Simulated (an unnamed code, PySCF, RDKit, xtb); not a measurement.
**HfH4Se2O2: which of the isomers drawn lies lowest?**

A sample of isomers of HfH4Se2O2 is drawn. Aim: find which of them has the lowest free energy at 298.15 K, then its properties. The sample is small against all isomers, and the most stable one of this formula need not be in it. One structure proposed beforehand is put among the starts (marked given), to see whether the search confirms or beats it.

Plan: many cheap relaxations first (GFN2-xTB), then density-functional screening, relaxation at PBE0-D4/def2-SVP, vibrations (at GFN2-xTB) and a final energy. The numbers are computed, not measured.

1 further run of the same task is left out (set aside as unsound or not needed).

## Step 1: Possible bonding patterns

Isomers were drawn by moving bonds and hydrogen atoms under normal valences; this is a sample, not all of them. O–O, O–halogen and N–halogen bonds and N–N–N chains are not drawn. That gives 1 candidate.

| label | SMILES | spin |
| --- | --- | --- |
| c338 | [OH][Hf]([OH])([SeH])[SeH] | singlet |

Candidates are built by distance geometry, with a force field where one applies, in up to four conformers (letters a to d). 6 more come from a given structure, shaken or with two atoms exchanged.

## Step 2: Cheap relaxation of all starts

All 10 starts are relaxed the same way. One of them, c709 (given structure shaken), in full:

File start.xyz:

```xyz
9
c709
Hf    -0.098628    -0.729640    -0.120074
O     -1.453806    -0.432900    -0.546144
O      0.837963    -1.191612    -1.417563
Se    -0.039380     2.179983     0.449296
Se     1.097985    -0.440975     1.864689
H     -1.619371    -1.145284    -0.902313
H      1.325541    -1.281106    -1.947305
H     -1.331962     2.465413    -0.184963
H      1.738429    -0.294721     2.907574
```

Command:

```console
$ xtb start.xyz --gfn 2 --opt --uhf 2
```

The program printed, cut to the lines that bear on the results:

```text
* xtb version 6.7.1
[...]
          :  # basis functions                  42          :
[...]
          :  # electrons                        32          :
[...]
          :  Hamiltonian                  GFN2-xTB          :
[...]
          :  net charge                          0          :
          :  unpaired electrons                  2          :
[...]
   *** convergence criteria satisfied after 24 iterations ***
[...]
   *** GEOMETRY OPTIMIZATION CONVERGED AFTER 49 ITERATIONS ***
[...]
   *** convergence criteria satisfied after 3 iterations ***
[...]
         ::                     SUMMARY                     ::
         :::::::::::::::::::::::::::::::::::::::::::::::::::::
         :: total energy             -18.051330371063 Eh    ::
         :: gradient norm              0.000248308292 Eh/a0 ::
         :: HOMO-LUMO gap              0.574444803707 eV    ::
         ::.................................................::
         :: SCC energy               -18.122591865936 Eh    ::
         :: -> isotropic ES            0.092836994093 Eh    ::
         :: -> anisotropic ES         -0.013533861244 Eh    ::
         :: -> anisotropic XC         -0.002763357745 Eh    ::
         :: -> dispersion             -0.006167243959 Eh    ::
         :: repulsion energy           0.071261494873 Eh    ::
         :: add. restraining           0.000000000000 Eh    ::
         :: total charge              -0.000000000002 e     ::
         :::::::::::::::::::::::::::::::::::::::::::::::::::::
[...]
        17        1.0000           -0.2966044              -8.0710 (HOMO)
        18        0.0000           -0.2754939              -7.4966 (LUMO)
[...]
     #   Z          covCN         q      C6AA      α(0)
     1  72          3.399     0.619   154.890    26.790
     2   8          1.504    -0.620    25.770     6.846
     3   8          1.504    -0.620    25.773     6.846
     4  34          1.950    -0.161   241.176    27.061
     5  34          1.950    -0.160   241.156    27.059
     6   1          1.010     0.298     0.711     1.317
     7   1          1.012     0.298     0.711     1.317
     8   1          0.925     0.172     1.251     1.749
     9   1          0.925     0.172     1.250     1.749
[...]
     #   Z sym  total        # sym  WBO       # sym  WBO       # sym  WBO
 ---------------------------------------------------------------------------
     1  72      3.476 --     2      0.988     3      0.988     5      0.683
                             4      0.683
     2   8      2.015 --     1      0.988     6      0.863
     3   8      2.015 --     1      0.988     7      0.863
     4  34      2.207 --     8      0.937     1      0.683     5      0.485
     5  34      2.207 --     9      0.936     1      0.683     4      0.485
     6   1      0.911 --     2      0.863
     7   1      0.911 --     3      0.863
     8   1      0.970 --     4      0.937
     9   1      0.970 --     5      0.936
 ---------------------------------------------------------------------------
[...]
molecular dipole:
                 x           y           z       tot (Debye)
 q only:        0.075       0.272       0.321
   full:       -0.238      -0.844      -0.988       3.359
molecular quadrupole (traceless):
[...]
          | TOTAL ENERGY              -18.051330371063 Eh   |
          | GRADIENT NORM               0.000248308292 Eh/α |
          | HOMO-LUMO GAP               0.574444803707 eV   |
           -------------------------------------------------
[...]
```

## Step 3: What the search left

10 of the 10 relaxations converged; the search merged 5 into others by its test of bonds and energy. 5 distinct structures remain:

| label | start | SMILES after | spin | energy (kcal/mol) |
| --- | --- | --- | --- | --- |
| c338b | drawn | [OH][Hf]([OH])([SeH])[SeH] | singlet | 0.0 |
| c573 | altered | [OH][Hf]([OH])([SeH])[SeH] | singlet | 0.0 |
| c794 | altered | [OH][Hf]([OH])([SeH])[SeH] | singlet | 1.1 |
| c492 | altered | [OH][Hf]([OH])([SeH])[SeH] | triplet | 65.2 |
| c709 | altered | [OH][Hf]([OH])([SeH])[SeH] | triplet | 67.5 |

GFN2-xTB has no spin polarisation, so it can't rank spin states and is rough for open shells.

## Step 4: Screening with a density functional

A choice of the minima (the low ones first, few conformers of a pattern, up to a cap) and the lowest that fell apart get a single point at r2SCAN-D4/def2-SVP on the tight-binding geometry. The first, c794:

File input.yaml:

```yaml
crystal:
  periodic: [false, false, false]
  atoms:
    - symbol: Hf
      position_ang: [0.165193, -0.161399, -0.146879]
    - symbol: O
      position_ang: [-1.624290, -0.657046, -0.118574]
    - symbol: O
      position_ang: [0.894775, -0.931496, -1.666689]
    - symbol: Se
      position_ang: [0.024606, 2.300250, 0.179514]
    - symbol: Se
      position_ang: [1.719660, -1.006055, 1.608516]
    - symbol: H
      position_ang: [-2.087701, -1.001588, -0.888140]
    - symbol: H
      position_ang: [1.237789, -1.831618, -1.674142]
    - symbol: H
      position_ang: [-1.351820, 2.560003, -0.069632]
    - symbol: H
      position_ang: [1.830305, 0.116527, 2.485795]
basis:
  gaussian: {orbitals: def2-SVP}
hamiltonian: {xc: r2scan, dispersion: d4}
scf: {lower_state_search: "off"}
output: {orbitals: {seedname: orbitals}}
```

Command:

```console
$ dft run input.yaml --threads 2 --pin off --max-ram 6090MiB --events-out events.jsonl --progress --plain --runs-dir runs
```

The program printed, cut to the lines that bear on the results:

```text
Warning: RAYON_NUM_THREADS=2 ignored (pool sized by the plan → 2); use --threads N
Functional definition: r2SCAN
  name "r2SCAN"
[...]
1524 factors; their error is unknown
[...]
mean field -136149.79336939 eV, -5003.4126206804 hartree, gradient 1.9e-6 eV, S^2 0.000000; 0 other end points of the search recorded, 0 dependent functions left out
reference -136149.79339420 eV, -5003.4126215923 hartree; 50, 50 occupied and 94, 94 virtual orbitals, 1524 factors
Total energy: -136149.85273185 eV, -5003.4148022106 hartree
Checks for a lower state left out: stability, starts, cluster_reference, orbital_swaps, neighbouring_geometries, increment
```

Run time: 5.1 s. Hardware: 2 threads of Arm Neoverse V1, shared host; peak memory 0.21 GiB.

Relative energies in kcal/mol, each column from its lowest structure that stays in one piece:

| label | SMILES | spin | GFN2-xTB | r2SCAN-D4/def2-SVP |
| --- | --- | --- | --- | --- |
| c794 | [OH][Hf]([OH])([SeH])[SeH] | singlet | 1.1 | 0.0 |
| c573 | [OH][Hf]([OH])([SeH])[SeH] | singlet | 0.0 | 7.5 |
| c338b | [OH][Hf]([OH])([SeH])[SeH] | singlet | 0.0 | 9.4 |
| c709 | [OH][Hf]([OH])([SeH])[SeH] | triplet | 67.5 | 65.6 |
| c492 | [OH][Hf]([OH])([SeH])[SeH] | triplet | 65.2 | 83.8 |

## Step 5: Third filter: density-functional geometries

3 candidates are relaxed at PBE0-D4/def2-SVP (chosen among the lowest in one piece). The first, c794:

File input.yaml:

```yaml
crystal:
  periodic: [false, false, false]
  atoms:
    - {symbol: Hf, position_ang: [0.165193, -0.161399, -0.146879]}
    - {symbol: O, position_ang: [-1.624290, -0.657046, -0.118574]}
    - {symbol: O, position_ang: [0.894775, -0.931496, -1.666689]}
    - {symbol: Se, position_ang: [0.024606, 2.300250, 0.179514]}
    - {symbol: Se, position_ang: [1.719660, -1.006055, 1.608516]}
    - {symbol: H, position_ang: [-2.087701, -1.001588, -0.888140]}
    - {symbol: H, position_ang: [1.237789, -1.831618, -1.674142]}
    - {symbol: H, position_ang: [-1.351820, 2.560003, -0.069632]}
    - {symbol: H, position_ang: [1.830305, 0.116527, 2.485795]}
basis:
  gaussian: {orbitals: def2-SVP}
hamiltonian: {xc: pbe0, dispersion: d4}
scf: {lower_state_search: "off"}
relax: {f_tol: 0.006}
```

Command:

```console
$ dft run input.yaml --threads 2 --pin off --max-ram 6090MiB --events-out events.jsonl --progress --plain --runs-dir runs
```

The program printed, cut to the lines that bear on the results:

```text
Warning: RAYON_NUM_THREADS=2 ignored (pool sized by the plan → 2); use --threads N
[...]
Functional definition: PBE0
  name "PBE0"
[...]
1499 factors; integrals over basis functions are off by at most 2.6e-4 eV
[...]
mean field -136131.14568527 eV, -5002.7273309292 hartree, gradient 8.8e-6 eV, S^2 0.000000; 0 other end points of the search recorded, 0 dependent functions left out
[...]
reference -136131.14573814 eV, -5002.7273328721 hartree; 50, 50 occupied and 94, 94 virtual orbitals, 1499 factors
relax step   1: F+E_penalty+E_count = -136131.36125095 eV  Δ(F+E_penalty+E_count) = +0.000e0 eV  max|allowed force component| = 2.306e0 eV/Å  Δτ_max = 0.0000 Å  (16 SCF iters, accepted)
[...]
relax step   9: F+E_penalty+E_count = -136132.27891981 eV  Δ(F+E_penalty+E_count) = -7.059e-3 eV  max|allowed force component| = 6.843e-2 eV/Å  Δτ_max = 0.0641 Å  (21 SCF iters, accepted)
[...]
Atom 0 at     0.285882    -0.169707    -0.263902 Å, force    -0.002821     0.000853     0.003331 eV/Å
Atom 1 at    -1.511922    -0.719457     0.071743 Å, force     0.000881    -0.002907    -0.003163 eV/Å
Atom 2 at     1.214206    -0.947186    -1.731255 Å, force     0.001876    -0.001946    -0.002337 eV/Å
Atom 3 at     0.257777     2.384826    -0.715143 Å, force    -0.000233     0.000572     0.000599 eV/Å
Atom 4 at     1.709689    -0.754904     1.823637 Å, force    -0.002543     0.001440     0.002016 eV/Å
Atom 5 at    -2.379730    -1.119634     0.094198 Å, force     0.000745     0.002080     0.001927 eV/Å
Atom 6 at     1.516893    -1.432291    -2.497805 Å, force    -0.000728     0.000564     0.000658 eV/Å
Atom 7 at    -0.866542     2.538073     0.226192 Å, force     0.000317     0.000653    -0.000466 eV/Å
Atom 8 at     0.582265    -0.392143     2.702104 Å, force     0.002505    -0.001308    -0.002565 eV/Å
Dipole moment:    -0.546996    -0.522208    -0.335879 e Å
Checks for a lower state left out: stability, starts, cluster_reference, orbital_swaps, neighbouring_geometries, increment
```

It took 3 min on 2 threads of Arm Neoverse V1, shared host; peak memory 0.41 GiB.

Energy change by step (eV): 0.0000, -0.5337, -0.6657, -0.7272, -0.7748, -0.8137, -0.8937, -0.9106, -0.9177, -0.9195, -0.9053, -0.9213, -0.9245, -0.9255, -0.9336, -0.9462, -0.9606, -0.9709, -0.9777, -0.9780, -0.9787, -0.9791, -0.9792, -0.9792, -0.9793, -0.9793, -0.9793, -0.9794, -0.9794, -0.9794.

After the run. Bond lengths: Hf1–O2 1.910 Å, Hf1–O3 1.902 Å, Hf1–Se4 2.594 Å, Hf1–Se5 2.594 Å, O2–H6 0.956 Å, O3–H7 0.956 Å, Se4–H8 1.474 Å, Se5–H9 1.475 Å. Angles: O2–Hf1–O3 118.5°, O2–Hf1–Se4 107.7°, O2–Hf1–Se5 108.1°, O3–Hf1–Se4 105.9°, O3–Hf1–Se5 105.1°, Se4–Hf1–Se5 111.6°, Hf1–O2–H6 168.3°, Hf1–O3–H7 168.5°, Hf1–Se4–H8 90.0°, Hf1–Se5–H9 90.2°.

## Step 6: After refinement

| label | spin | r2SCAN-D4/def2-SVP (kcal/mol) | PBE0-D4/def2-SVP, relaxed (kcal/mol) | time | note |
| --- | --- | --- | --- | --- | --- |
| c338b | singlet | 9.4 | 0.0 | 2.4 min | same minimum as c573 |
| c573 | singlet | 7.5 | 0.0 | 2.1 min |  |
| c794 | singlet | 0.0 | 0.6 | 3 min |  |

c338b: Bond lengths: Hf1–O2 1.906 Å, Hf1–O3 1.906 Å, Hf1–Se4 2.592 Å, Hf1–Se5 2.592 Å, O2–H6 0.956 Å, O3–H7 0.956 Å, Se4–H8 1.475 Å, Se5–H9 1.475 Å. Angles: O2–Hf1–O3 117.1°, O2–Hf1–Se4 111.1°, O2–Hf1–Se5 103.7°, O3–Hf1–Se4 103.7°, O3–Hf1–Se5 111.1°, Se4–Hf1–Se5 110.2°, Hf1–O2–H6 170.0°, Hf1–O3–H7 170.0°, Hf1–Se4–H8 90.4°, Hf1–Se5–H9 90.4°.

c573: Bond lengths: Hf1–O2 1.906 Å, Hf1–O3 1.906 Å, Hf1–Se4 2.591 Å, Hf1–Se5 2.591 Å, Se4–H6 1.475 Å, O3–H7 0.956 Å, O2–H8 0.956 Å, Se5–H9 1.475 Å. Angles: O2–Hf1–O3 117.2°, O2–Hf1–Se4 103.7°, O2–Hf1–Se5 111.1°, O3–Hf1–Se4 111.1°, O3–Hf1–Se5 103.7°, Se4–Hf1–Se5 110.2°, Hf1–O2–H8 170.1°, Hf1–O3–H7 170.1°, Hf1–Se4–H6 90.4°, Hf1–Se5–H9 90.4°.

c794: Bond lengths: Hf1–O2 1.910 Å, Hf1–O3 1.902 Å, Hf1–Se4 2.594 Å, Hf1–Se5 2.594 Å, O2–H6 0.956 Å, O3–H7 0.956 Å, Se4–H8 1.474 Å, Se5–H9 1.475 Å. Angles: O2–Hf1–O3 118.5°, O2–Hf1–Se4 107.7°, O2–Hf1–Se5 108.1°, O3–Hf1–Se4 105.9°, O3–Hf1–Se5 105.1°, Se4–Hf1–Se5 111.6°, Hf1–O2–H6 168.3°, Hf1–O3–H7 168.5°, Hf1–Se4–H8 90.0°, Hf1–Se5–H9 90.2°.

## Step 7: Vibrations and thermal terms

The lowest few go on as finalists. In this search the thermal terms come from GFN2-xTB at its own nearest minimum. The first, c794:

File start.xyz:

```xyz
9
c794
Hf     0.285882    -0.169707    -0.263902
O     -1.511922    -0.719457     0.071743
O      1.214206    -0.947186    -1.731255
Se     0.257777     2.384826    -0.715143
Se     1.709689    -0.754904     1.823637
H     -2.379730    -1.119634     0.094198
H      1.516893    -1.432291    -2.497805
H     -0.866542     2.538073     0.226192
H      0.582265    -0.392143     2.702104
```

Command:

```console
$ xtb start.xyz --gfn 2 --ohess tight
```

The program printed, cut to the lines that bear on the results:

```text
* xtb version 6.7.1
[...]
          :  # basis functions                  42          :
[...]
          :  # electrons                        32          :
[...]
          :  Hamiltonian                  GFN2-xTB          :
[...]
          :  net charge                          0          :
          :  unpaired electrons                  0          :
[...]
   *** convergence criteria satisfied after 18 iterations ***
[...]
   *** GEOMETRY OPTIMIZATION CONVERGED AFTER 50 ITERATIONS ***
[...]
   *** convergence criteria satisfied after 3 iterations ***
[...]
         ::                     SUMMARY                     ::
         :::::::::::::::::::::::::::::::::::::::::::::::::::::
         :: total energy             -18.157121419886 Eh    ::
         :: gradient norm              0.000142567898 Eh/a0 ::
         :: HOMO-LUMO gap              3.178945326541 eV    ::
         ::.................................................::
         :: SCC energy               -18.236681490511 Eh    ::
         :: -> isotropic ES            0.053749107429 Eh    ::
         :: -> anisotropic ES         -0.015996993593 Eh    ::
         :: -> anisotropic XC         -0.005036145724 Eh    ::
         :: -> dispersion             -0.006141054797 Eh    ::
         :: repulsion energy           0.079560070625 Eh    ::
         :: add. restraining           0.000000000000 Eh    ::
         :: total charge               0.000000000000 e     ::
         :::::::::::::::::::::::::::::::::::::::::::::::::::::
[...]
        16        2.0000           -0.4043613             -11.0032 (HOMO)
        17                         -0.2875370              -7.8243 (LUMO)
[...]
molecular dipole:
                 x           y           z       tot (Debye)
 q only:       -0.887      -0.354       0.496
   full:       -1.455      -1.421      -0.408       5.274
molecular quadrupole (traceless):
[...]
          | TOTAL ENERGY              -18.157121419891 Eh   |
          | TOTAL ENTHALPY            -18.108861820828 Eh   |
          | TOTAL FREE ENERGY         -18.161998090787 Eh   |
          | GRADIENT NORM               0.000142565696 Eh/α |
[...]
```

## Step 8: Thermal terms of the finalists

As xtb prints them, at 298.15 K, with its own treatment of low modes:

| label | SMILES | spin | lowest mode (cm⁻¹) | zero-point (kcal/mol) | G − E (kcal/mol) |
| --- | --- | --- | --- | --- | --- |
| c573 | [OH][Hf]([OH])([SeH])[SeH] ‡ | singlet | 21 | 22.8 | -1.6 |
| c794 | [OH][Hf]([OH])([SeH])[SeH] ‡ | singlet | 29 | 22.3 | -3.1 |

‡ marks the bonded skeleton alone, with all bonds drawn single: no Lewis structure was assigned that passes a check against the bond lengths.

## Step 9: Last filter: a higher level

Each finalist gets a single point at CCSD(T)/def2-SVP + MP2/def2-TZVPP - MP2/def2-SVP.

c573, CCSD(T)/def2-SVP:

File input.yaml:

```yaml
crystal:
  periodic: [false, false, false]
  atoms:
    - {symbol: Hf, position_ang: [0.086166, 0.109396, -0.144582]}
    - {symbol: O, position_ang: [0.148084, 2.011923, -0.048476]}
    - {symbol: O, position_ang: [0.877318, -0.710684, -1.672374]}
    - {symbol: Se, position_ang: [-2.444277, -0.431284, -0.002522]}
    - {symbol: Se, position_ang: [1.343234, -0.965622, 1.850363]}
    - {symbol: H, position_ang: [-2.156034, -1.867734, -0.169458]}
    - {symbol: H, position_ang: [1.235618, -0.982081, -2.516142]}
    - {symbol: H, position_ang: [0.317161, 2.951962, -0.090066]}
    - {symbol: H, position_ang: [0.592732, -0.115897, 2.793256]}
basis:
  gaussian:
    orbitals: def2-SVP
correlation:
  method: ccsd_t
  frozen_orbitals: {O: 1, Se: 9, H: 0, Hf: 0}
```

Command:

```console
$ dft run input.yaml --threads 2 --pin off --max-ram 6090MiB --events-out events.jsonl --progress --plain --runs-dir runs
```

The program printed, cut to the lines that bear on the results:

```text
Warning: RAYON_NUM_THREADS=2 ignored (pool sized by the plan → 2); use --threads N
Functional definition: HF
  name "HF"
[...]
1406 factors; integrals over basis functions are off by at most 1.2e-3 eV
[...]
mean field -136022.70242275 eV, -4998.7421145370 hartree, gradient 1.2e-6 eV, S^2 0.000000; 0 other end points of the search recorded, 0 dependent functions left out
20 core orbitals not correlated: weight in the atoms' cores, before any rotation towards them, 1.000 or more for the frozen orbitals, at most 0.000 for the correlated occupied ones
reference -136022.70242275 eV, -4998.7421145370 hartree; 30, 30 occupied and 94, 94 virtual orbitals, 1406 factors
second order -29.37057894 eV of doubles, -0.00000000 eV of singles
cycle   1  -28.75951567 eV  change    6.1e-1 eV  update   1.6e-1
[...]
cycle  10  -29.67773340 eV  change    7.1e-6 eV  update   1.4e-5
perturbative correction -0.87298174 eV, -0.0320814871 hartree
Total energy: -136053.25313789 eV, -4999.8648326103 hartree
```

Wall time 90 s (2 threads of Arm Neoverse V1, shared host); peak memory 1.2 GiB.

## Step 10: c573 at MP2/def2-TZVPP

File input.yaml:

```yaml
crystal:
  periodic: [false, false, false]
  atoms:
    - symbol: Hf
      position_ang: [0.086166, 0.109396, -0.144582]
    - symbol: O
      position_ang: [0.148084, 2.011923, -0.048476]
    - symbol: O
      position_ang: [0.877318, -0.710684, -1.672374]
    - symbol: Se
      position_ang: [-2.444277, -0.431284, -0.002522]
    - symbol: Se
      position_ang: [1.343234, -0.965622, 1.850363]
    - symbol: H
      position_ang: [-2.156034, -1.867734, -0.169458]
    - symbol: H
      position_ang: [1.235618, -0.982081, -2.516142]
    - symbol: H
      position_ang: [0.317161, 2.951962, -0.090066]
    - symbol: H
      position_ang: [0.592732, -0.115897, 2.793256]
basis:
  gaussian:
    orbitals: def2-TZVPP
magnetization:
  spin_polarized: false
correlation:
  method: mp2
  frozen_orbitals: {O: 1, Se: 9, H: 0, Hf: 0}
```

Command:

```console
$ dft run input.yaml --threads 2 --pin off --max-ram 6090MiB --events-out events.jsonl --progress --plain --runs-dir runs
```

The program printed:

```text
Warning: RAYON_NUM_THREADS=2 ignored (pool sized by the plan → 2); use --threads N
[... 2 set-up lines as earlier in the session ...]
  exchange = exact_x
  correlation = 0
1731 factors; integrals over basis functions are off by at most 1.2e-3 eV
mean field evaluation 1: about -136038.1255 eV, gradient 5.8e1 eV
mean field evaluation 2: about -136038.3355 eV, gradient 5.8e1 eV
mean field evaluation 4: about -136044.5576 eV, gradient 3.5e0 eV
mean field evaluation 8: about -136044.6419 eV, gradient 3.6e-1 eV
mean field evaluation 16: about -136044.6429 eV, gradient 1.5e-6 eV
mean field -136044.64286447 eV, -4999.5484108984 hartree, gradient 1.5e-6 eV, S^2 0.000000; 0 other end points of the search recorded, 0 dependent functions left out
20 core orbitals not correlated: weight in the atoms' cores, before any rotation towards them, 1.000 or more for the frozen orbitals, at most 0.000 for the correlated occupied ones
reference -136044.64286447 eV, -4999.5484108984 hartree; 30, 30 occupied and 220, 220 virtual orbitals, 1731 factors
second order -36.92287349 eV of doubles, -0.00000000 eV of singles
Total energy: -136081.56573796 eV, -5000.9053014718 hartree
```

It took 13 s on 2 threads of Arm Neoverse V1, shared host; peak memory 0.83 GiB.

(Part 1 of 2 ends here.)
